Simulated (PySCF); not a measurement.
# C3H6F2Si: core binding energies at several levels of theory, part 2 of 3

PySCF 2.14.0. Atoms count from 0. Earlier steps stand in the parts before.

### 6 Core-electron binding energies: PBE, X2C

Job settings and geometry (Å):

```
{"job": {"kind": "xps", "xc": "PBE"}, "charge": 0, "multiplicity": 1}
F      1.251364    -0.319986    -1.676881
C      1.055421    -0.490412    -0.313910
C     -0.369746    -0.993647    -0.053615
C     -1.125799     0.346648    -0.074488
F     -2.256128     0.387095     0.694444
Si     0.516091     1.176961     0.477529
H      1.862103    -1.125579     0.080314
H     -0.714397    -1.765668    -0.761829
H     -0.425586    -1.411284     0.966272
H     -1.387676     0.622348    -1.110964
H      0.987200     2.461504    -0.117563
H      0.663564     1.180694     1.962635
```

Method: delta-SCF UKS PBE, pcX-2 on the ionised atom, pcseg-1 elsewhere, spin-free X2C.

What it wrote:

```text
ground state, core basis on atom 0 (F), 149 functions
  cycle   1  E = -607.25667770  |g| = 6.10e-01
  cycle   2  E = -607.10338780  |g| = 1.15e+00
  cycle   3  E = -607.32009491  |g| = 1.18e-01
  cycle   4  E = -607.32214820  |g| = 6.06e-02
  cycle   5  E = -607.32293692  |g| = 8.73e-03
  cycle   6  E = -607.32295242  |g| = 3.86e-03
  cycle   7  E = -607.32295801  |g| = 6.87e-04
  cycle   8  E = -607.32295953  |g| = 1.93e-04
  E(ground) = -607.32324252 Eh
hole in F 1s of atom 0
  cycle   1  E = -581.01048395  |g| = 2.62e+00
  cycle   2  E = -578.97025526  |g| = 2.88e+00
  cycle   3  E = -580.75562348  |g| = 1.52e+00
  cycle   4  E = -581.88215677  |g| = 3.67e-01
  cycle   5  E = -581.91307611  |g| = 1.54e-01
  cycle   6  E = -581.92011966  |g| = 6.75e-02
  cycle   7  E = -581.92212933  |g| = 1.01e-02
  cycle   8  E = -581.92217440  |g| = 4.28e-03
  cycle   9  E = -581.92218132  |g| = 1.16e-03
  cycle  10  E = -581.92218160  |g| = 1.89e-04
  E(ion) = -581.92225606 Eh   <S^2> = 0.7545   hole on atom = 1.000   binding energy = 691.196 eV
ground state, core basis on atom 1 (C), 149 functions
  cycle   1  E = -607.27685180  |g| = 9.58e-02
  cycle   2  E = -607.27452436  |g| = 1.32e-01
  cycle   3  E = -607.27735787  |g| = 3.41e-02
  cycle   4  E = -607.27755806  |g| = 5.94e-03
  cycle   5  E = -607.27756315  |g| = 1.13e-03
  cycle   6  E = -607.27756647  |g| = 2.35e-04
  E(ground) = -607.27775296 Eh
hole in C 1s of atom 1
  cycle   1  E = -595.99406468  |g| = 1.53e+00
  cycle   2  E = -591.99828784  |g| = 3.06e+00
  cycle   3  E = -596.10593057  |g| = 1.08e+00
  cycle   4  E = -596.47055677  |g| = 5.03e-01
  cycle   5  E = -596.54329195  |g| = 2.26e-01
  cycle   6  E = -596.55827462  |g| = 8.60e-02
  cycle   7  E = -596.56095377  |g| = 1.55e-02
  cycle   8  E = -596.56102095  |g| = 7.46e-03
  cycle   9  E = -596.56104878  |g| = 1.26e-03
  cycle  10  E = -596.56105066  |g| = 4.80e-04
  E(ion) = -596.56129880 Eh   <S^2> = 0.7630   hole on atom = 1.000   binding energy = 291.610 eV
ground state, core basis on atom 2 (C), 149 functions
  cycle   1  E = -607.27457477  |g| = 7.59e-02
  cycle   2  E = -607.27430248  |g| = 4.50e-02
  cycle   3  E = -607.27434893  |g| = 4.32e-02
  cycle   4  E = -607.27471907  |g| = 5.72e-03
  cycle   5  E = -607.27472549  |g| = 9.57e-04
  cycle   6  E = -607.27472517  |g| = 2.31e-04
  E(ground) = -607.27501547 Eh
hole in C 1s of atom 2
  cycle   1  E = -596.04511253  |g| = 1.53e+00
  cycle   2  E = -594.68089339  |g| = 2.29e+00
  cycle   3  E = -596.50834801  |g| = 5.07e-01
  cycle   4  E = -596.54678914  |g| = 4.24e-01
  cycle   5  E = -596.60446506  |g| = 6.43e-02
  cycle   6  E = -596.60613958  |g| = 1.19e-02
  cycle   7  E = -596.60619570  |g| = 5.40e-03
  cycle   8  E = -596.60620789  |g| = 1.36e-03
  cycle   9  E = -596.60620953  |g| = 7.65e-04
  cycle  10  E = -596.60620899  |g| = 1.69e-04
  E(ion) = -596.60659107 Eh   <S^2> = 0.7613   hole on atom = 1.000   binding energy = 290.303 eV
ground state, core basis on atom 5 (Si), 160 functions
  cycle   1  E = -607.33970013  |g| = 2.67e-01
  cycle   2  E = -607.33958530  |g| = 4.96e-02
  cycle   3  E = -607.33912531  |g| = 6.20e-02
  cycle   4  E = -607.33991270  |g| = 1.58e-02
  cycle   5  E = -607.33995922  |g| = 3.17e-03
  cycle   6  E = -607.33995968  |g| = 4.62e-04
  E(ground) = -607.34028619 Eh
hole in Si 1s of atom 5
  cycle   1  E = -538.50952342  |g| = 4.42e+00
  cycle   2  E = -538.10413438  |g| = 2.50e+00
  cycle   3  E = -538.81385993  |g| = 1.21e+00
  cycle   4  E = -539.50617939  |g| = 5.10e-01
  cycle   5  E = -539.57457966  |g| = 2.42e-01
  cycle   6  E = -539.59820964  |g| = 6.16e-02
  cycle   7  E = -539.59972886  |g| = 2.82e-02
  cycle   8  E = -539.60015410  |g| = 3.14e-03
  cycle   9  E = -539.60015865  |g| = 1.32e-03
  cycle  10  E = -539.60015921  |g| = 4.06e-04
  E(ion) = -539.60046806 Eh   <S^2> = 0.7517   hole on atom = 1.000   binding energy = 1843.294 eV
hole in Si 2p of atom 5
  cycle   1  E = -603.09469152  |g| = 1.23e+00
  cycle   2  E = -602.62976160  |g| = 1.42e+00
  cycle   3  E = -603.30979401  |g| = 5.02e-01
  cycle   4  E = -603.42029347  |g| = 1.55e-01
  cycle   5  E = -603.42497770  |g| = 7.59e-02
  cycle   6  E = -603.42774246  |g| = 2.81e-02
  cycle   7  E = -603.42812788  |g| = 3.45e-03
  cycle   8  E = -603.42813455  |g| = 1.16e-03
  cycle   9  E = -603.42813533  |g| = 4.86e-04
  E(ion) = -603.42842938 Eh   <S^2> = 0.7529   hole on atom = 1.002   binding energy = 106.447 eV
  2p3/2 = 106.227 eV   2p1/2 = 106.850 eV
```

Run time: 22 s. Hardware: 1 thread of Arm Neoverse V1, shared host; peak memory 0.59 GiB.

The holes in one table. −ε is the ground-state orbital energy:

```
       hole  stands for                                       environment  ΔSCF (eV; 2p as the shell's mean)  −ε (eV)   ⟨S²⟩
  F1s on F0      F0, F4                         fluorine on an sp3 carbon                             691.20    660.4  0.754
  C1s on C1      C1, C3                         sp3 CH bonded to F and Si                             291.61    271.2  0.763
  C1s on C2          C2                                 sp3 CH2 in a ring                             290.30    269.7  0.761
Si1s on Si5         Si5  silicon bonded to 2 C, 2 H, in a 4-membered ring                            1843.29   1783.6  0.752
Si2p on Si5         Si5  silicon bonded to 2 C, 2 H, in a 4-membered ring                             106.43     94.3  0.753
```

Each hole run stands for the others of its class of like atoms.

With the spin-orbit splitting: Si5 2p3/2 106.23, 2p1/2 106.85 eV. The table gives each 2p level as the mean over the whole 2p shell (two parts 2p3/2, one part 2p1/2), which differs a little from the single hole in the log.

### 7 Core holes by ΔSCF: HF, X2C

Same as in step 6 but for these lines:

```diff
@@ -1,2 +1,2 @@
-{"job": {"kind": "xps", "xc": "PBE"}, "charge": 0, "multiplicity": 1}
+{"job": {"kind": "xps", "xc": "HF"}, "charge": 0, "multiplicity": 1}
 F      1.251364    -0.319986    -1.676881
```

With the program's defaults for keys left out, this is: delta-SCF UKS HF, pcX-2 on the ionised atom, pcseg-1 elsewhere, spin-free X2C.

What it wrote:

```text
ground state, core basis on atom 0 (F), 149 functions
  cycle   1  E = -605.43869363  |g| = 7.25e-01
  cycle   2  E = -605.53592896  |g| = 4.61e-01
  cycle   3  E = -605.57202534  |g| = 6.68e-02
  cycle   4  E = -605.57374882  |g| = 1.58e-02
  cycle   5  E = -605.57383804  |g| = 4.28e-03
  cycle   6  E = -605.57384563  |g| = 1.21e-03
  cycle   7  E = -605.57384645  |g| = 3.59e-04
  E(ground) = -605.57384645 Eh
hole in F 1s of atom 0
  cycle   1  E = -579.26622479  |g| = 2.56e+00
  cycle   2  E = -579.93620796  |g| = 1.18e+00
  cycle   3  E = -580.16468698  |g| = 8.39e-02
  cycle   4  E = -580.16660886  |g| = 1.89e-02
  cycle   5  E = -580.16684089  |g| = 9.04e-03
  cycle   6  E = -580.16690049  |g| = 2.73e-03
  cycle   7  E = -580.16690784  |g| = 8.35e-04
  cycle   8  E = -580.16690883  |g| = 3.13e-04
  E(ion) = -580.16690883 Eh   <S^2> = 0.7618   hole on atom = 1.000   binding energy = 691.358 eV
ground state, core basis on atom 1 (C), 149 functions
  cycle   1  E = -605.52784525  |g| = 5.83e-02
  cycle   2  E = -605.52820485  |g| = 3.41e-02
  cycle   3  E = -605.52838434  |g| = 3.62e-03
  cycle   4  E = -605.52838818  |g| = 6.86e-04
  cycle   5  E = -605.52838845  |g| = 2.95e-04
  E(ground) = -605.52838845 Eh
hole in C 1s of atom 1
  cycle   1  E = -594.21556880  |g| = 1.49e+00
  cycle   2  E = -594.53122366  |g| = 8.71e-01
  cycle   3  E = -594.77063165  |g| = 1.54e-01
  cycle   4  E = -594.77920560  |g| = 4.87e-02
  cycle   5  E = -594.78034450  |g| = 1.89e-02
  cycle   6  E = -594.78095376  |g| = 1.18e-02
  cycle   7  E = -594.78135776  |g| = 5.88e-03
  cycle   8  E = -594.78146017  |g| = 2.89e-03
  cycle   9  E = -594.78148123  |g| = 1.61e-03
  cycle  10  E = -594.78148791  |g| = 8.14e-04
  cycle  11  E = -594.78148950  |g| = 3.50e-04
  E(ion) = -594.78148950 Eh   <S^2> = 0.8015   hole on atom = 1.000   binding energy = 292.438 eV
ground state, core basis on atom 2 (C), 149 functions
  cycle   1  E = -605.52489949  |g| = 3.10e-02
  cycle   2  E = -605.52505263  |g| = 6.31e-03
  cycle   3  E = -605.52506370  |g| = 2.64e-03
  cycle   4  E = -605.52506565  |g| = 5.50e-04
  cycle   5  E = -605.52506583  |g| = 1.86e-04
  E(ground) = -605.52506583 Eh
hole in C 1s of atom 2
  cycle   1  E = -594.27028765  |g| = 1.50e+00
  cycle   2  E = -594.60629926  |g| = 8.11e-01
  cycle   3  E = -594.82261370  |g| = 1.20e-01
  cycle   4  E = -594.82841407  |g| = 3.15e-02
  cycle   5  E = -594.82903733  |g| = 1.73e-02
  cycle   6  E = -594.82951594  |g| = 9.77e-03
  cycle   7  E = -594.82977377  |g| = 3.25e-03
  cycle   8  E = -594.82979824  |g| = 1.03e-03
  cycle   9  E = -594.82980012  |g| = 3.60e-04
  E(ion) = -594.82980012 Eh   <S^2> = 0.7899   hole on atom = 1.000   binding energy = 291.033 eV
ground state, core basis on atom 5 (Si), 160 functions
  cycle   1  E = -605.58864946  |g| = 7.46e-02
  cycle   2  E = -605.58891226  |g| = 9.40e-03
  cycle   3  E = -605.58893057  |g| = 4.24e-03
  cycle   4  E = -605.58893507  |g| = 1.03e-03
  cycle   5  E = -605.58893551  |g| = 3.48e-04
  E(ground) = -605.58893551 Eh
hole in Si 1s of atom 5
  cycle   1  E = -536.63167691  |g| = 4.32e+00
  cycle   2  E = -537.57770282  |g| = 1.02e+00
  cycle   3  E = -537.68322210  |g| = 9.62e-02
  cycle   4  E = -537.68602284  |g| = 2.87e-02
  cycle   5  E = -537.68635180  |g| = 7.95e-03
  cycle   6  E = -537.68640933  |g| = 3.81e-03
  cycle   7  E = -537.68643599  |g| = 2.28e-03
  cycle   8  E = -537.68645248  |g| = 1.34e-03
  cycle   9  E = -537.68645943  |g| = 6.31e-04
  cycle  10  E = -537.68646110  |g| = 2.02e-04
  E(ion) = -537.68646110 Eh   <S^2> = 0.7566   hole on atom = 1.000   binding energy = 1847.720 eV
hole in Si 2p of atom 5
  cycle   1  E = -601.34306620  |g| = 1.21e+00
  cycle   2  E = -601.63113577  |g| = 4.11e-01
  cycle   3  E = -601.66422413  |g| = 3.99e-02
  cycle   4  E = -601.66506547  |g| = 2.07e-02
  cycle   5  E = -601.66534920  |g| = 8.87e-03
  cycle   6  E = -601.66550147  |g| = 5.61e-03
  cycle   7  E = -601.66560276  |g| = 3.19e-03
  cycle   8  E = -601.66564658  |g| = 1.35e-03
  cycle   9  E = -601.66565246  |g| = 4.49e-04
  E(ion) = -601.66565246 Eh   <S^2> = 0.7714   hole on atom = 1.002   binding energy = 106.758 eV
  2p3/2 = 106.568 eV   2p1/2 = 107.162 eV
```

Wall time 25 s (1 thread of Arm Neoverse V1, shared host); peak memory 0.53 GiB.

The holes in one table. −ε is the ground-state orbital energy:

```
       hole  stands for                                       environment  ΔSCF (eV; 2p as the shell's mean)  −ε (eV)   ⟨S²⟩
  F1s on F0      F0, F4                         fluorine on an sp3 carbon                             691.36    715.9  0.762
  C1s on C1      C1, C3                         sp3 CH bonded to F and Si                             292.44    307.8  0.801
  C1s on C2          C2                                 sp3 CH2 in a ring                             291.03    306.3  0.790
Si1s on Si5         Si5  silicon bonded to 2 C, 2 H, in a 4-membered ring                            1847.72   1876.4  0.757
Si2p on Si5         Si5  silicon bonded to 2 C, 2 H, in a 4-membered ring                             106.77    115.5  0.771
```

Each hole run stands for the others of its class of like atoms.

With the spin-orbit splitting: Si5 2p3/2 106.57, 2p1/2 107.16 eV. The table gives each 2p level as the mean over the whole 2p shell (two parts 2p3/2, one part 2p1/2), which differs a little from the single hole in the log.

### 8 X-ray photoelectron lines: SCAN, X2C

Same as in step 7 but for these lines:

```diff
@@ -1,2 +1,2 @@
-{"job": {"kind": "xps", "xc": "HF"}, "charge": 0, "multiplicity": 1}
+{"job": {"kind": "xps", "basis": "pcX-1"}, "charge": 0, "multiplicity": 1}
 F      1.251364    -0.319986    -1.676881
```

Level: delta-SCF UKS SCAN, pcX-1 on the ionised atom, pcseg-1 elsewhere, spin-free X2C.

What it wrote:

```text
ground state, core basis on atom 0 (F), 128 functions
  cycle   1  E = -607.56887457  |g| = 6.54e-01
  cycle   2  E = -607.45878808  |g| = 1.08e+00
  cycle   3  E = -607.63561204  |g| = 1.03e-01
  cycle   4  E = -607.63716206  |g| = 5.18e-02
  cycle   5  E = -607.63783025  |g| = 7.74e-03
  cycle   6  E = -607.63784638  |g| = 3.15e-03
  cycle   7  E = -607.63784607  |g| = 7.97e-04
  cycle   8  E = -607.63784656  |g| = 3.30e-04
  E(ground) = -607.67129622 Eh
hole in F 1s of atom 0
  cycle   1  E = -581.30643700  |g| = 2.57e+00
  cycle   2  E = -579.60599594  |g| = 2.60e+00
  cycle   3  E = -581.21293886  |g| = 1.38e+00
  cycle   4  E = -582.16032362  |g| = 2.95e-01
  cycle   5  E = -582.17883913  |g| = 1.37e-01
  cycle   6  E = -582.18419761  |g| = 6.01e-02
  cycle   7  E = -582.18568309  |g| = 8.17e-03
  cycle   8  E = -582.18571021  |g| = 4.32e-03
  cycle   9  E = -582.18571829  |g| = 8.53e-04
  cycle  10  E = -582.18571789  |g| = 3.11e-04
  E(ion) = -582.22475565 Eh   <S^2> = 0.7567   hole on atom = 1.000   binding energy = 692.436 eV
ground state, core basis on atom 1 (C), 128 functions
  cycle   1  E = -607.64141487  |g| = 4.23e-02
  cycle   2  E = -607.64107881  |g| = 5.53e-02
  cycle   3  E = -607.64172251  |g| = 5.64e-03
  cycle   4  E = -607.64173222  |g| = 3.05e-03
  cycle   5  E = -607.64173470  |g| = 8.66e-04
  cycle   6  E = -607.64173347  |g| = 1.05e-04
  E(ground) = -607.67204579 Eh
hole in C 1s of atom 1
  cycle   1  E = -596.32134277  |g| = 1.51e+00
  cycle   2  E = -592.86882726  |g| = 2.79e+00
  cycle   3  E = -596.47571838  |g| = 1.03e+00
  cycle   4  E = -596.82023170  |g| = 4.30e-01
  cycle   5  E = -596.87762204  |g| = 1.92e-01
  cycle   6  E = -596.88816392  |g| = 7.41e-02
  cycle   7  E = -596.89010926  |g| = 1.37e-02
  cycle   8  E = -596.89016813  |g| = 7.85e-03
  cycle   9  E = -596.89020346  |g| = 2.27e-03
  cycle  10  E = -596.89020949  |g| = 1.13e-03
  cycle  11  E = -596.89021123  |g| = 4.87e-04
  E(ion) = -596.92128238 Eh   <S^2> = 0.7738   hole on atom = 1.000   binding energy = 292.543 eV
ground state, core basis on atom 2 (C), 128 functions
  cycle   1  E = -607.64169574  |g| = 4.67e-02
  cycle   2  E = -607.64120396  |g| = 6.34e-02
  cycle   3  E = -607.64217068  |g| = 5.99e-03
  cycle   4  E = -607.64217247  |g| = 4.81e-03
  cycle   5  E = -607.64217661  |g| = 7.02e-04
  cycle   6  E = -607.64217623  |g| = 1.94e-04
  E(ground) = -607.67358268 Eh
hole in C 1s of atom 2
  cycle   1  E = -596.37678760  |g| = 1.51e+00
  cycle   2  E = -595.47195510  |g| = 1.98e+00
  cycle   3  E = -596.86098785  |g| = 4.65e-01
  cycle   4  E = -596.90752251  |g| = 3.26e-01
  cycle   5  E = -596.94121608  |g| = 5.43e-02
  cycle   6  E = -596.94231071  |g| = 9.29e-03
  cycle   7  E = -596.94235025  |g| = 5.09e-03
  cycle   8  E = -596.94236568  |g| = 1.95e-03
  cycle   9  E = -596.94236852  |g| = 1.31e-03
  cycle  10  E = -596.94236867  |g| = 4.95e-04
  E(ion) = -596.97302978 Eh   <S^2> = 0.7689   hole on atom = 1.000   binding energy = 291.177 eV
ground state, core basis on atom 5 (Si), 140 functions
  cycle   1  E = -607.73738038  |g| = 1.81e-01
  cycle   2  E = -607.73725995  |g| = 4.66e-02
  cycle   3  E = -607.73715936  |g| = 4.57e-02
  cycle   4  E = -607.73769931  |g| = 7.35e-03
  cycle   5  E = -607.73770936  |g| = 3.04e-03
  cycle   6  E = -607.73771181  |g| = 2.07e-04
  E(ground) = -607.72689062 Eh
hole in Si 1s of atom 5
  cycle   1  E = -538.80100444  |g| = 4.35e+00
  cycle   2  E = -538.80769455  |g| = 2.17e+00
  cycle   3  E = -539.38717024  |g| = 9.42e-01
  cycle   4  E = -539.81169328  |g| = 3.78e-01
  cycle   5  E = -539.85348238  |g| = 1.48e-01
  cycle   6  E = -539.86156764  |g| = 4.25e-02
  cycle   7  E = -539.86231881  |g| = 2.03e-02
  cycle   8  E = -539.86254742  |g| = 2.25e-03
  cycle   9  E = -539.86255113  |g| = 8.79e-04
  cycle  10  E = -539.86255165  |g| = 4.20e-04
  E(ion) = -539.86086366 Eh   <S^2> = 0.7528   hole on atom = 1.000   binding energy = 1846.729 eV
hole in Si 2p of atom 5
  cycle   1  E = -603.45637222  |g| = 1.23e+00
  cycle   2  E = -603.24105214  |g| = 1.17e+00
  cycle   3  E = -603.70451776  |g| = 4.02e-01
  cycle   4  E = -603.77579291  |g| = 1.21e-01
  cycle   5  E = -603.77894257  |g| = 5.29e-02
  cycle   6  E = -603.78026058  |g| = 1.87e-02
  cycle   7  E = -603.78043405  |g| = 3.23e-03
  cycle   8  E = -603.78043982  |g| = 8.68e-04
  cycle   9  E = -603.78044181  |g| = 4.28e-04
  E(ion) = -603.78263334 Eh   <S^2> = 0.7524   hole on atom = 1.002   binding energy = 107.329 eV
  2p3/2 = 107.110 eV   2p1/2 = 107.730 eV
```

Wall time 29 s (1 thread of Arm Neoverse V1, shared host); peak memory 0.53 GiB.

Binding energies by hole, beside the orbital energy of the ground state; the difference holds orbital relaxation and, for a density functional, its self-interaction error:

```
       hole  stands for                                       environment  ΔSCF (eV; 2p as the shell's mean)  −ε (eV)   ⟨S²⟩
  F1s on F0      F0, F4                         fluorine on an sp3 carbon                             692.44    666.0  0.757
  C1s on C1      C1, C3                         sp3 CH bonded to F and Si                             292.54    275.7  0.774
  C1s on C2          C2                                 sp3 CH2 in a ring                             291.18    274.2  0.769
Si1s on Si5         Si5  silicon bonded to 2 C, 2 H, in a 4-membered ring                            1846.73   1793.7  0.753
Si2p on Si5         Si5  silicon bonded to 2 C, 2 H, in a 4-membered ring                             107.32     96.6  0.752
```

Each hole run stands for the others of its class of like atoms.

With the spin-orbit splitting: Si5 2p3/2 107.11, 2p1/2 107.73 eV. The table gives each 2p level as the mean over the whole 2p shell (two parts 2p3/2, one part 2p1/2), which differs a little from the single hole in the log.

(Continued in part 3 of 3.)
